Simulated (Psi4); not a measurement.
**UB97-3c/def2-mTZVP (density fitting, core potential) run of SnH3 (SMILES [SnH3])**

Aim: the electrostatic solvation energy at fixed shape (C-PCM, tetrahydrofuran) of SnH3 at UB97-3c/def2-mTZVP (density fitting, core potential), from 2 runs. 

The calculation is run with Psi4 1.11.

4 further runs of the same task are left out: 2 that didn't finish, 2 set aside as unsound or not needed.

## 1. The structure to begin with

The species is SnH3 (4 atoms), meant as a doublet with charge 0. SMILES: `[SnH3]`. The shape is that of a PBE0-D4/def2-TZVP optimisation.

Bond lengths: Sn1–H2 1.715 Å, Sn1–H3 1.715 Å, Sn1–H4 1.715 Å. Angles: H2–Sn1–H3 109.6°, H2–Sn1–H4 109.6°, H3–Sn1–H4 109.6°.

## 2. The energy at UB97-3c/def2-mTZVP (density fitting, core potential)

The input, job.in:

```
memory 1600 mb

molecule geom {
  0 2
  Sn     0.52950126    -0.39986605    -0.51343859
  H      1.99403901     0.02078699     2.34647293
  H     -2.12594189    -2.21513696    -0.12094247
  H     -0.29271858     2.48026554    -1.75045331
  units bohr
  symmetry c1
}

set globals {
  reference uks
  scf_type  df
}

e_tot = energy('b97-3c')
```

The run is started by

```bash
psi4 job.in job.out -n 1
```

job.out:

```text
Psi4 1.11 release

   => Loading Basis Set <=

    Name: DEF2-MTZVP
    Role: ORBITAL
    Keyword: BASIS

    !!!  WARNING: ECP capability is in beta. Please check occupations closely.  !!!

   => B973C: Empirical Dispersion <=

        s6 =       1.000000
        s8 =       1.500000
        a1 =       0.370000
        a2 =       4.100000
        s9 =       1.000000

         ---------------------------------------------------------
                                   SCF
                              UKS Reference
                        1 Threads,   1525 MiB Core
         ---------------------------------------------------------

  ==> Geometry <==

    Molecular point group: c1
    Full point group: C1

    Geometry (in Bohr), charge = 0, multiplicity = 2:

       Center              X                  Y                   Z               Mass
    ------------   -----------------  -----------------  -----------------  -----------------
         SN           0.016504916336    -0.012179212290    -0.016523508258   119.902201630000
         H            1.481042666336     0.408473827710     2.843388011742     1.007825032230
         H           -2.638938233664    -1.827450122290     0.375972611742     1.007825032230
         H           -0.805714923664     2.867952377710    -1.253538228258     1.007825032230

  Running in c1 symmetry.

  Rotational constants: A =      3.43553  B =      3.43536  C =      2.12854 [cm^-1]
  Rotational constants: A = 102994.45587  B = 102989.53694  C =  63812.04100 [MHz]
  Nuclear repulsion =   20.933398958520826

  Charge       = 0
  Multiplicity = 2
  Electrons    = 25
  Nalpha       = 13
  Nbeta        = 12

  ==> Algorithm <==

  SCF Algorithm Type is DF.
  DIIS enabled.
  MOM disabled.
  Fractional occupation disabled.
  Guess Type is SAD.
  Energy threshold   = 1.00e-06
  Density threshold  = 1.00e-06
  Integral threshold = 1.00e-12

  ==> Primary Basis <==

  Basis Set: DEF2-MTZVP
    Blend: DEF2-MTZVP
    Number of shells: 23
    Number of basis functions: 45
    Number of Cartesian functions: 48
    Spherical Harmonics?: true
    Max angular momentum: 2

  Core potential: DEF2-MTZVP
    Number of shells: 4
    Number of ECP primitives: 18
    Number of ECP core electrons: 28
    Max angular momentum: 3

  ==> DFT Potential <==

   => LibXC <=

    Version 7.1.2

   => Composite Functional: B973C <=

    Deriv               =              1
    GGA                 =           TRUE
    Meta                =          FALSE

    Exchange Hybrid     =          FALSE
    MP2 Hybrid          =          FALSE

   => Exchange-Correlation Functionals <=

   => LibXC Density Thresholds  <==

    XC_GGA_XC_B97_3C:  1.00E-14

   => Molecular Quadrature <=

    Radial Scheme          =       TREUTLER
    Pruning Scheme         =           NONE
    Nuclear Scheme         =       TREUTLER

    Blocking Scheme        =         OCTREE
    BS radius alpha        =              1
    Pruning alpha          =              1
    Radial Points          =             75
    Spherical Points       =            302
    Total Points           =          87700
    Total Blocks           =            714
    Max Points             =            256
    Max Functions          =             45
    Weights Tolerance      =       1.00E-15

   => Loading Basis Set <=

    Name: (DEF2-MTZVP AUX)
    Role: JKFIT
    Keyword: DF_BASIS_SCF

  ==> Integral Setup <==

  DFHelper Memory: AOs need 0.005 GiB; user supplied 1.018 GiB.
  SCF_SUBTYPE=INCORE selected. In-core MEM_DF algorithm will be used.
  Using in-core AOs.

  ==> MemDFJK: Density-Fitted J/K Matrices <==

    J tasked:                   Yes
    K tasked:                    No
    wK tasked:                   No
    Memory [MiB]:              1041
    Algorithm:                 Core
    Schwarz Cutoff:           1E-12
    Mask sparsity (%):       0.0000
    Fitting Condition:        1E-10

   => Auxiliary Basis Set <=

  Basis Set: (DEF2-MTZVP AUX)
    Blend: DEF2-UNIVERSAL-JKFIT
    Number of shells: 64
    Number of basis functions: 272
    Number of Cartesian functions: 369
    Spherical Harmonics?: true
    Max angular momentum: 5

  Cached 100.0% of DFT collocation blocks in 0.100 [GiB].

  Minimum eigenvalue in the overlap matrix is 4.2275772496E-03.
  Reciprocal condition number of the overlap matrix is 9.6742261464E-04.
    Using symmetric orthogonalization.

  ==> Pre-Iterations <==

  SCF Guess: Superposition of Atomic Densities via on-the-fly atomic UHF (no occupation information).

 WARNING: Atomic UHF is not converging! Try casting from a smaller basis or call Rob at CCMST.
   -------------------------
    Irrep   Nso     Nmo
   -------------------------
     A         45      45
   -------------------------
    Total      45      45
   -------------------------

  ==> Iterations <==

                           Total Energy        Delta E     RMS |[F,P]|

   @DF-UKS iter SAD:  -215.25306603787243   -2.15253e+02   0.00000e+00
   @DF-UKS iter   1:  -216.22196421269234   -9.68898e-01   1.47355e-02 DIIS/ADIIS
   @DF-UKS iter   2:  -216.17525532053486    4.67089e-02   1.94270e-02 DIIS/ADIIS
   @DF-UKS iter   3:  -216.42214485488736   -2.46890e-01   6.40089e-04 DIIS/ADIIS
   @DF-UKS iter   4:  -216.42283224771793   -6.87393e-04   2.95459e-04 DIIS/ADIIS
   @DF-UKS iter   5:  -216.42300951454740   -1.77267e-04   7.59668e-05 DIIS
   @DF-UKS iter   6:  -216.42302209662338   -1.25821e-05   9.37599e-06 DIIS
   @DF-UKS iter   7:  -216.42302227606564   -1.79442e-07   4.34218e-06 DIIS
   @DF-UKS iter   8:  -216.42302231693748   -4.08718e-08   1.45790e-06 DIIS
   @DF-UKS iter   9:  -216.42302232214618   -5.20870e-09   4.77815e-07 DIIS
  Energy and wave function converged.

  ==> Post-Iterations <==

   Electrons on quadrature grid:
      Nalpha   =   12.9999995696 ; deviation = -4.304e-07
      Nbeta    =   11.9999998333 ; deviation = -1.667e-07
      Ntotal   =   24.9999994029 ; deviation = -5.971e-07

   @Spin Contamination Metric:   1.545742092E-03
   @S^2 Expected:                7.500000000E-01
   @S^2 Observed:                7.515457421E-01
   @S   Expected:                5.000000000E-01
   @S   Observed:                5.000000000E-01

    Orbital Energies [Eh]
    ---------------------

    Alpha Occupied:

       1A     -4.911594     2A     -3.293247     3A     -3.289787
       4A     -3.289787     5A     -0.954548     6A     -0.954547
       7A     -0.953445     8A     -0.950176     9A     -0.950176
      10A     -0.471418    11A     -0.298267    12A     -0.298263
      13A     -0.185799

    Alpha Virtual:

      14A     -0.010391    15A      0.005212    16A      0.005215
      17A      0.082542    18A      0.082544    19A      0.090021
      20A      0.131575    21A      0.138772    22A      0.138774
      23A      0.240398    24A      0.276512    25A      0.276513
      26A      0.344564    27A      0.406715    28A      0.406721
      29A      0.643621    30A      0.655424    31A      0.655426
      32A      1.034737    33A      1.034739    34A      1.059556
      35A      1.154648    36A      1.154657    37A      2.280137
      38A      2.325641    39A      2.325651    40A      2.882404
      41A     35.908875    42A     36.761920    43A     36.780078
      44A     36.780079    45A    113.523136

    Beta Occupied:

       1A     -4.911048     2A     -3.291991     3A     -3.289640
       4A     -3.289639     5A     -0.951667     6A     -0.951665
       7A     -0.948967     8A     -0.947411     9A     -0.947411
      10A     -0.455179    11A     -0.289383    12A     -0.289380

    Beta Virtual:

      13A     -0.167353    14A     -0.005378    15A      0.007186
      16A      0.007190    17A      0.088526    18A      0.091520
      19A      0.091521    20A      0.131445    21A      0.131448
      22A      0.137619    23A      0.234564    24A      0.284764
      25A      0.284767    26A      0.344479    27A      0.401053
      28A      0.401060    29A      0.651389    30A      0.658317
      31A      0.658322    32A      1.049091    33A      1.049093
      34A      1.079744    35A      1.167105    36A      1.167115
      37A      2.286333    38A      2.331831    39A      2.331845
      40A      2.889527    41A     35.910556    42A     36.765660
      43A     36.780354    44A     36.780355    45A    113.521131

    Final Occupation by Irrep:
              A
    DOCC [    12 ]
    SOCC [     1 ]
    NA   [    13 ]
    NB   [    12 ]

  @DF-UKS Final Energy:  -216.42302232214618

   => Energetics <=

    Nuclear Repulsion Energy =             20.9333989585208258
    One-Electron Energy =                -419.8386658771923976
    Two-Electron Energy =                 201.9971210661148575
    DFT Exchange-Correlation Energy =     -19.5044570320279398
    Empirical Dispersion Energy =          -0.0104194375614879
    VV10 Nonlocal Energy =                  0.0000000000000000
    Total Energy =                       -216.4230223221461813

  UHF NO Occupations:
  HONO-2 :   11  A 1.9998030
  HONO-1 :   12  A 1.9996872
  HONO-0 :   13  A 1.0000000
  LUNO+0 :   14  A 0.0003128
  LUNO+1 :   15  A 0.0001970
  LUNO+2 :   16  A 0.0001970
  LUNO+3 :   17  A 0.0000214

Computation Completed

Properties will be evaluated at   0.000000,   0.000000,   0.000000 [a0]

Properties computed using the SCF density matrix

 Multipole Moments:

 ------------------------------------------------------------------------------------
     Multipole            Electronic (a.u.)      Nuclear  (a.u.)        Total (a.u.)
 ------------------------------------------------------------------------------------

 L = 1.  Multiply by 2.5417464519 to convert [e a0] to [Debye]
 Dipole X            :          1.6696765           -1.6005023            0.0691742
 Dipole Y            :         -1.2321169            1.1810334           -0.0510835
 Dipole Z            :         -1.6715536            1.6023052           -0.0692484
 Magnitude           :                                                    0.1104081

 ------------------------------------------------------------------------------------

	total time  =          3 seconds =       0.05 minutes

    Psi4 run time: 0:00:03.06
```

It took 3.9 s on 1 thread of INTEL XEON PLATINUM 8581C at 2.30GHz (Emerald Rapids), shared host; peak memory 0.31 GiB.

[end of part 1 of 2]
